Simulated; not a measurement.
**Sn3F2: a trial structure relaxed**

Where does Sn3F2 go from the start given, anti-A-type sesquioxide type (P-3m1, No. 164)?

Method: DFT PBE, scalar-relativistic, plane waves, PAW.

## Step 1: The system as given

Symmetry: P-3m1, No. 164, trigonal system. Conventional cell: a = 4.148 Å, b = 4.148 Å, c = 6.454 Å, α = 90.00°, β = 90.00°, γ = 120.00°. Around Sn (site symmetry -3m) lie 6 F at 2.87 Å. Sn (site symmetry 3m) is surrounded by 4 F at 2.50 to 2.58 Å. Around F (site symmetry 3m) lie 7 Sn at 2.50 to 2.87 Å.

Coordinates:

```cif
data_structure
_symmetry_space_group_name_H-M 'P-3m1'
_symmetry_Int_Tables_number 164
_cell_length_a 4.1485
_cell_length_b 4.1485
_cell_length_c 6.4544
_cell_angle_alpha 90.000
_cell_angle_beta 90.000
_cell_angle_gamma 120.000
_cell_volume 96.20
loop_
_atom_site_label
_atom_site_type_symbol
_atom_site_symmetry_multiplicity
_atom_site_Wyckoff_symbol
_atom_site_fract_x
_atom_site_fract_y
_atom_site_fract_z
_atom_site_occupancy
Sn1 Sn 1 a 0.00000 0.00000 0.00000 1
Sn2 Sn 2 d 0.33333 0.66667 0.64500 1
F1 F 2 d 0.33333 0.66667 0.24500 1
```

## Step 2: Probe: one point at the start

input.yaml reads:

```yaml
crystal:
  lattice:
    - [4.1484759388, 0.0, 0.0]
    - [-2.0742379694, 3.59268555, 0.0]
    - [0.0, 0.0, 6.4543546967]
  atoms:
    - { symbol: Sn, position: [0.0, 0.0, 0.0] }
    - { symbol: Sn, position: [0.3333333333, 0.6666666667, 0.645] }
    - { symbol: Sn, position: [0.6666666667, 0.3333333333, 0.355] }
    - { symbol: F, position: [0.3333333333, 0.6666666667, 0.245] }
    - { symbol: F, position: [0.6666666667, 0.3333333333, 0.755] }
basis:
  ecutwfc: 420
kpoints:
  mp_grid: { grid: [6, 6, 4] }
hamiltonian:
  xc: pbe
scf:
  occupations: { method: gaussian, width: 0.1 }
  lower_state_search: "off"
output:
  forces: true
  stress: true
  eigenvalues: true
```

Run with:

```
$ dft run input.yaml --threads 1 --pin off --max-ram 2560MiB --backend cpu --events-out ev --progress --plain --runs-dir out
```

Output (excerpt; [...] marks lines left out):

```text
[...]
SCF converged after 7 iterations
Free energy (F): -19686.994737 eV
[...]
E sigma→0 (E₀):  -19686.987745 eV
Entropy (-TS):   -0.013984 eV (-2.797 meV/atom)
Fermi energy:    10.386129 eV
[...]
--- Forces (eV/Å), atoms counted from 1 ---
  atom   1  Sn    -0.00000000     0.00000000     0.00000000
  atom   2  Sn     0.00000000    -0.00000000     1.18440826
  atom   3  Sn    -0.00000000     0.00000000    -1.18440826
  atom   4  F     -0.00000000    -0.00000000    -0.87885670
  atom   5  F      0.00000000     0.00000000     0.87885670
[...]
--- Stress (GPa, compression-positive) ---
        8.527924      -0.000000       0.000000
       -0.000000       8.527924      -0.000000
        0.000000      -0.000000      13.486180
  P = ⅓ Tr σ = 10.1807 GPa (101.807 kbar)
--- Band table (eV; the first three rows and the last of 24) ---
[...]
```

It took 3.1 s on 1 thread of AMD EPYC 7B13 (Zen 3), shared host; peak memory 0.41 GiB.

Read-out: pressure 10.2 GPa, largest force 1.18 eV/Å, gap on this mesh none (metal). With stress or forces this large, a rough relaxation on a coarse mesh goes ahead of the careful one.

(Part 1 of 3 ends here.)
